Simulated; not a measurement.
## C2H8BN, SMILES BCCN: vertical energies of changing the electron count

Computed with the Python package of the program (0.2.0).

Script `ip_c2h8bn.py`:
```python
'''Removing and adding an electron on C2H8BN at fixed geometry.'''

import dft as az


def energy_of(molecule, charge=0, unpaired=0):
    calc = (
        molecule.calculation()
        .basis(gaussian='def2-SVPD')
        .functional('hf')
    )
    if charge:
        calc = calc.charge(charge)
    if unpaired:
        calc = calc.spin('collinear', total=unpaired)
    return calc.run(threads=1, pin='off').report['free_energy_ev']

GEOMETRY = '''
B    -0.82450    1.63050   -0.17100
C    -0.65150    0.09670   -0.13560
C     0.78540   -0.23670    0.15220
N     1.10370   -1.67280    0.20580
H    -1.26790    2.18120   -1.18780
H    -0.65170    2.35110    0.77070
H    -0.91390   -0.32930   -1.11180
H    -1.26550   -0.30890    0.64720
H     1.11840    0.21400    1.18830
H     1.47830    0.19860   -0.59480
H     0.73880   -2.09350   -0.68990
H     0.42730   -2.08610    0.96070
'''

geometry = az.Crystal.molecule()
for line in GEOMETRY.strip().splitlines():
    symbol, *xyz = line.split()
    geometry = geometry.atom(symbol, [float(v) for v in xyz])

# delta-SCF style differences, no relaxation
parent = energy_of(geometry, 0, 0)
cation = energy_of(geometry, 1, 1)
print(f'E(N)   = {parent:.5f} eV')
print(f'E(N-1) = {cation:.5f} eV  (1 unpaired)')
print(f'vertical ionisation energy {cation - parent:.3f} eV')
anion = energy_of(geometry, -1, 1)
print(f'E(N+1) = {anion:.5f} eV  (1 unpaired)')
print(f'vertical electron affinity {parent - anion:.3f} eV' + ('' if anion < parent else ' (unbound in this basis)'))
print(f'fundamental gap IP - EA = {cation + anion - 2 * parent:.3f} eV')
```

```console
$ python ip_c2h8bn.py
E(N)   = -4336.69454 eV
E(N-1) = -4328.25600 eV  (1 unpaired)
vertical ionisation energy 8.439 eV
E(N+1) = -4335.44664 eV  (1 unpaired)
vertical electron affinity -1.248 eV (unbound in this basis)
fundamental gap IP - EA = 9.686 eV
```

At this unrelaxed geometry removing an electron costs 8.44 eV and an added one is unbound in this basis (by 1.25 eV).

Notes:
- Total energies depend on the basis set; only differences at equal settings carry meaning.
- The geometry is a force-field or estimated start, not a minimum of this method, and the basis set is short of its limit. All parts are taken at fixed geometry, without zero-point energy. At an unrelaxed start these energies can be a whole eV from those at the minimum, and a small affinity can change sign.
- Hartree-Fock leaves correlation out, so bond, atomisation and ionisation energies come out well too low.
- A negative electron affinity means that the anion is unbound here; its size hangs on the basis and tends to about zero as the basis grows, and so does its part in any gap built on it.
- Wall time of the script: 13 s on 1 thread of Arm Neoverse V1, with other jobs on the host, peak memory 0.37 GiB.
